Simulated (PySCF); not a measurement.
# C6H11NO: a tour of settings, part 2 of 2

PySCF 2.14.0. Atoms count from 0. Earlier steps stand in the parts before.

## Step 4: TDDFT and polarisability: LDA/def2-SVPD

What the job is given:

```
{"job": {"kind": "uv", "xc": "LDA", "basis": "def2-SVPD", "nstates": 12, "ntriplets": 0, "tda": true}, "charge": 0, "multiplicity": 1}
C      3.077743     0.528236     0.126083
C      1.754986     0.562308     0.067379
C      0.978761    -0.706936     0.091254
O      1.503432    -1.771476    -0.193763
N     -0.334160    -0.632938     0.437218
C     -1.130582    -1.838179     0.388084
C     -1.028736     0.564438     0.856558
C     -1.678950     1.304771    -0.313714
H      3.684455     1.416885     0.081246
H      3.588516    -0.416095     0.221576
H      1.225018     1.495067    -0.045870
H     -1.987021    -1.705178    -0.275634
H     -1.489841    -2.101717     1.386059
H     -0.499956    -2.640276     0.010085
H     -1.804906     0.262647     1.566846
H     -0.340419     1.224963     1.388139
H     -2.186945     2.196191     0.045169
H     -2.409179     0.668873    -0.807669
H     -0.932022     1.597667    -1.047675
```

Method: TDA LDA/def2-SVPD, vertical, gas phase, core orbitals frozen in the response.

Output:

```text
coarse grid: 15488 points
cycle   1  E = -361.5057072115  dE =  8.239e-01  |g| = 9.772e-01  |ddm| = 7.691e+00
cycle   2  E = -359.4541639394  dE =  2.052e+00  |g| = 2.938e+00  |ddm| = 1.381e+01
cycle   3  E = -361.6268182882  dE = -2.173e+00  |g| = 5.958e-01  |ddm| = 1.346e+01
cycle   4  E = -361.7116540565  dE = -8.484e-02  |g| = 2.149e-01  |ddm| = 1.208e+00
cycle   5  E = -361.7179799948  dE = -6.326e-03  |g| = 1.348e-01  |ddm| = 4.646e-01
cycle   6  E = -361.7223210988  dE = -4.341e-03  |g| = 2.964e-02  |ddm| = 2.288e-01
cycle   7  E = -361.7225269575  dE = -2.059e-04  |g| = 1.331e-02  |ddm| = 6.349e-02
cycle   8  E = -361.7225670352  dE = -4.008e-05  |g| = 4.668e-03  |ddm| = 2.142e-02
cycle   9  E = -361.7225719709  dE = -4.936e-06  |g| = 1.356e-03  |ddm| = 8.662e-03
final grid: 148544 points
cycle  10  E = -361.8181126808  dE = -9.322e-05  |g| = 5.911e-03  |ddm| = 2.353e-01
cycle  11  E = -361.8180900351  dE =  2.265e-05  |g| = 1.143e-02  |ddm| = 2.528e-02
cycle  12  E = -361.8181175791  dE = -2.754e-05  |g| = 4.402e-03  |ddm| = 1.769e-02
cycle  13  E = -361.8181217107  dE = -4.132e-06  |g| = 4.569e-04  |ddm| = 6.271e-03
cycle  14  E = -361.8181217341  dE = -2.347e-08  |g| = 2.989e-04  |ddm| = 1.297e-03
cycle  15  E = -361.8181217535  dE = -1.936e-08  |g| = 6.772e-05  |ddm| = 5.241e-04
cycle  16  E = -361.8181217544  dE = -8.822e-10  |g| = 3.233e-05  |ddm| = 1.585e-04
cycle  17  E = -361.8181217546  dE = -2.767e-10  |g| = 8.400e-06  |ddm| = 5.393e-05
converged SCF energy = -361.8181217546

Static polarisability (au): isotropic 91.388, principal 66.107 89.357 118.699

Singlet excitations
state   eV       nm        f      main configurations
  1   3.7761    328.3   0.00163   H->L 0.84, H-1->L 0.14
  2   4.2931    288.8   0.07404   H-1->L 0.79, H->L 0.13
  3   5.5099    225.0   0.00211   H->L+1 1.00
  4   5.6319    220.1   0.02552   H-1->L+1 0.99
  5   6.1959    200.1   0.00753   H->L+2 0.97
  6   6.3213    196.1   0.05361   H-1->L+2 0.80, H-2->L 0.09
  7   6.3649    194.8   0.02515   H->L+3 0.79, H-1->L+2 0.10
  8   6.4824    191.3   0.06260   H-1->L+3 0.82, H-2->L 0.08
  9   6.5349    189.7   0.23211   H-2->L 0.34, H-3->L 0.15, H-1->L+3 0.12
 10   6.5587    189.0   0.06238   H-3->L 0.76
 11   6.6702    185.9   0.03738   H->L+5 0.54, H->L+4 0.38
 12   6.7596    183.4   0.01311   H->L+5 0.32, H->L+4 0.29, H-1->L+4 0.26
```

It took 65 s on 1 thread of Arm Neoverse N1, shared host; peak memory 0.95 GiB.

Key values: HOMO -5.77 eV, LUMO -2.18 eV; lowest singlet 3.78 eV.

## Step 5: NMR shieldings: revPBE/6-31G

The job, as its differences from that of step 4:

```diff
@@ -1,2 +1,2 @@
-{"job": {"kind": "uv", "xc": "LDA", "basis": "def2-SVPD", "nstates": 12, "ntriplets": 0, "tda": true}, "charge": 0, "multiplicity": 1}
+{"job": {"kind": "nmr", "xc": "revPBE", "basis": "6-31G", "pop": true, "scf": {"max_cycle": 73}}, "charge": 1, "multiplicity": 1}
 C      3.077743     0.528236     0.126083
```

With the program's defaults for keys left out, this is: revPBE/6-31G.

Output:

```text
RuntimeError: Electron number 61 and spin 0 are not consistent
Note mol.spin = 2S = Nalpha - Nbeta, not 2S+1
```

It took 0.04 s on 1 thread of Arm Neoverse N1, shared host.

Diagnosis: Charge and multiplicity don't fit the number of electrons: an even count needs an odd multiplicity, and the reverse. The remedy is to mend the charge or the multiplicity.

## Step 6: NMR shieldings: PBE0/pcSseg-1

The job, as its differences from that of step 5:

```diff
@@ -1,2 +1,2 @@
-{"job": {"kind": "nmr", "xc": "revPBE", "basis": "6-31G", "pop": true, "scf": {"max_cycle": 73}}, "charge": 1, "multiplicity": 1}
+{"job": {"kind": "nmr", "xc": "PBE0", "basis": "pcSseg-1", "pop": true, "scf": {"damp": 0.2}}, "charge": 0, "multiplicity": 1}
 C      3.077743     0.528236     0.126083
```

Method: GIAO PBE0/pcSseg-1 NMR shielding, non-relativistic, gas phase.

Output:

```text
damping 0.20 in the first 6 cycles
final grid: 148544 points
cycle   1  E = -364.5926914976  dE =  1.121e+00  |g| = 8.793e-01  |ddm| = 3.781e+00
cycle   2  E = -364.3988843541  dE =  1.938e-01  |g| = 1.348e+00  |ddm| = 2.015e+00
cycle   3  E = -364.1585683346  dE =  2.403e-01  |g| = 1.808e+00  |ddm| = 2.457e+00
cycle   4  E = -362.9201537194  dE =  1.238e+00  |g| = 2.896e+00  |ddm| = 4.613e+00
cycle   5  E = -361.8543632588  dE =  1.066e+00  |g| = 3.805e+00  |ddm| = 5.413e+00
cycle   6  E = -345.4980982028  dE =  1.636e+01  |g| = 7.325e+00  |ddm| = 8.190e+00
cycle   7  E = -218.8348349223  dE =  1.267e+02  |g| = 2.059e+01  |ddm| = 4.090e+01
cycle   8  E = -338.3898990146  dE = -1.196e+02  |g| = 8.822e+00  |ddm| = 3.679e+01
cycle   9  E = -363.0247972492  dE = -2.463e+01  |g| = 2.842e+00  |ddm| = 2.208e+01
cycle  10  E = -363.8361632694  dE = -8.114e-01  |g| = 1.918e+00  |ddm| = 4.391e+00
cycle  11  E = -364.5471942731  dE = -7.110e-01  |g| = 9.353e-01  |ddm| = 3.415e+00
cycle  12  E = -364.7272521996  dE = -1.801e-01  |g| = 3.223e-01  |ddm| = 8.984e-01
cycle  13  E = -364.7504045238  dE = -2.315e-02  |g| = 6.831e-02  |ddm| = 2.577e-01
cycle  14  E = -364.7514837084  dE = -1.079e-03  |g| = 2.773e-02  |ddm| = 8.053e-02
cycle  15  E = -364.7516492639  dE = -1.656e-04  |g| = 9.553e-03  |ddm| = 2.823e-02
cycle  16  E = -364.7516686378  dE = -1.937e-05  |g| = 2.775e-03  |ddm| = 9.751e-03
cycle  17  E = -364.7516702542  dE = -1.616e-06  |g| = 7.948e-04  |ddm| = 2.137e-03
cycle  18  E = -364.7516703943  dE = -1.401e-07  |g| = 1.074e-04  |ddm| = 1.086e-03
cycle  19  E = -364.7516703970  dE = -2.701e-09  |g| = 4.011e-05  |ddm| = 1.663e-04
cycle  20  E = -364.7516703973  dE = -3.408e-10  |g| = 1.601e-05  |ddm| = 3.694e-05
converged SCF energy = -364.7516703973

GIAO shielding tensors (ppm)
atom      isotropic    diamagn.    paramagn.     s11        s22        s33       span
  0 C       48.297     251.423    -203.126    -74.886     45.717    174.061    248.946
  1 C       52.930     259.498    -206.569    -67.704     68.764    157.728    225.432
  2 C       19.637     246.492    -226.856    -65.826     34.299     90.436    156.262
  3 O      -56.891     401.487    -458.379   -345.097   -170.628    345.050    690.147
  4 N      136.481     334.540    -198.060     36.204    166.828    206.410    170.206
  5 C      154.172     246.187     -92.014    129.910    147.464    185.142     55.232
  6 C      140.858     247.123    -106.265    119.472    132.083    171.019     51.547
  7 C      171.681     248.616     -76.935    151.776    175.951    187.316     35.540
  8 H       25.620      28.538      -2.919     22.484     25.380     28.995      6.511
  9 H       24.778      30.392      -5.614     21.134     23.971     29.228      8.094
 10 H       25.105      34.590      -9.485     21.234     22.634     31.445     10.211
 11 H       29.215      30.874      -1.659     23.785     28.555     35.305     11.520
 12 H       29.528      29.677      -0.149     24.778     27.276     36.529     11.752
 13 H       26.682      30.820      -4.138     21.011     27.425     31.608     10.596
 14 H       28.775      31.446      -2.672     24.131     28.658     33.535      9.404
 15 H       28.033      32.396      -4.363     24.275     27.662     32.161      7.886
 16 H       30.857      29.174       1.682     26.803     27.363     38.404     11.601
 17 H       30.138      30.852      -0.715     25.423     29.656     35.334      9.911
 18 H       30.576      31.829      -1.253     26.270     29.791     35.667      9.397
```

It took 72 s on 1 thread of Arm Neoverse N1, shared host; peak memory 1.1 GiB.

In short: δ C2 167.3, C0 138.6, C1 134.0, C6 46.1, H9 6.94, H10 6.61 ppm.

## Step 7: Side by side: electronic excitations

Excitations and ground-state properties, with basis size and wall time:

```csv
run,lowest singlet (eV),brightest (eV),f,gap (eV),α (Å³),μ (D),functions,time
PBE0/def2-SVPD,4.56,6.55,0.341,5.95,12.81,3.82,251,2.9 min
LDA/def2-SVPD,3.78,6.53,0.232,3.59,13.54,3.87,251,65 s
```

## Step 8: Comparing the runs: NMR shifts

Shifts (ppm) of some atoms, chosen among heavy atoms and hydrogens apart, means over like atoms, with basis size and wall time:

```csv
run,C2,C0,C1,H14,H11,O3,N4,functions,time
PBE0/STO-3G,110.1,108.6,107.4,2.44,2.44,408.0,53.1,51,18 s
PBE0/pcSseg-1,167.3,138.6,134.0,3.31,3.24,393.0,131.2,191,72 s
```

## Step 9: Summary of results

This closing draws on all 2 parts.

| quantity | value |
| --- | --- |
| lowest singlet (PBE0/def2-SVPD) | 4.56 eV (272 nm), f = 0.002 |
| brightest single state of those computed | state 4, 6.55 eV, f = 0.341 |
| lowest triplet | 3.83 eV |
| surface potential, least and greatest | -2.06 V and 1.05 V |
| 13C shifts against TMS (PBE0/STO-3G) | 110.1, 108.6, 107.4, 43.8, 34.2, 17.6 ppm |
| 1H shifts against TMS (PBE0/STO-3G, means over atoms taken as alike) | 6.25, 6.02, 5.64, 2.44, 2.44, 1.10 ppm |
| 17O shifts against H2O (PBE0/STO-3G) | 408.0 ppm |
| 15N shifts against NH3 (PBE0/STO-3G) | 53.1 ppm |
| range of the lowest singlet | 3.78 to 4.56 eV |
| range of the shift of N4 | 53.1 to 131.2 ppm |
| property runs in this session | 5, of which 1 failed and 1 gave unsound results |

Single values in the summary come from the first run of each kind that ended normally (PBE0/def2-SVPD; PBE0/STO-3G), which need not be the best level. A minimal basis gives no usable values, so read them as a test of settings alone. The first singlet state (HOMO−1→LUMO 0.92) lies at 4.56 eV and is weak; of the 25 states computed, the strongest absorption comes from state 4 at 6.55 eV. The lowest triplet lies 0.72 eV below the lowest singlet (triplets in Tamm-Dancoff, singlets in full TDDFT). By nearest atom (PBE0/def2-SVPD), the HOMO sits on N4 45 %; O3 28 % and the LUMO on C0 26 %; C1, C2 about 16 % each. At PBE0/STO-3G: The largest span, 980 ppm, is at O3, where the paramagnetic term is -451 ppm. The lowest singlet runs from 3.78 eV (LDA/def2-SVPD) to 4.56 eV (PBE0/def2-SVPD), while the orbital gap spans 3.59 to 5.95 eV: the excitation energy moves far less from run to run than the orbital gap does. The lowest state need not be the same one in every run. The runs solved for a few states only, so the brightest column depends on that window. Across the 2 runs the shift of N4 moves most, between 53.1 (PBE0/STO-3G) and 131.2 ppm (PBE0/pcSseg-1). A minimal basis is unusable for shieldings, so that end is no result.
